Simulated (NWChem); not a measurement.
Molecule: C₃H₄F₂; SMILES C(C)=C(F)F

```xyz
9

C      0.0148     2.0134     0.0000
C     -0.6821     0.6870     0.0000
C     -0.0524    -0.4952     0.0000
F      1.2693    -0.6553     0.0000
F     -0.6568    -1.6782     0.0000
H     -0.2636     2.6162    -0.8906
H      1.1150     1.8952     0.0000
H     -0.2636     2.6162     0.8906
H     -1.7814     0.6430     0.0000
```
Atoms are numbered in this order, from 1.

All runs: NWChem. Pople sets run with spherical d functions. All runs use the structure optimised with PBE-D3(BJ)/def2-SVP. Ions are spin-unrestricted doublets at the neutral geometry; other ion states weren't tried.

```tsv
level	vertical ionisation energy, ΔSCF (eV)	−ε(HOMO) (eV)	ΔSCF minus −ε(HOMO) (eV)	relative time
Hartree-Fock/6-31+G*	8.81	10.10	-1.29	1
LRC-wPBEh/6-31+G*	9.69	9.11	0.58	6
PBE0/6-31+G*	9.64	7.25	2.39	1
```

Relative times are rough (shared machine, one core).
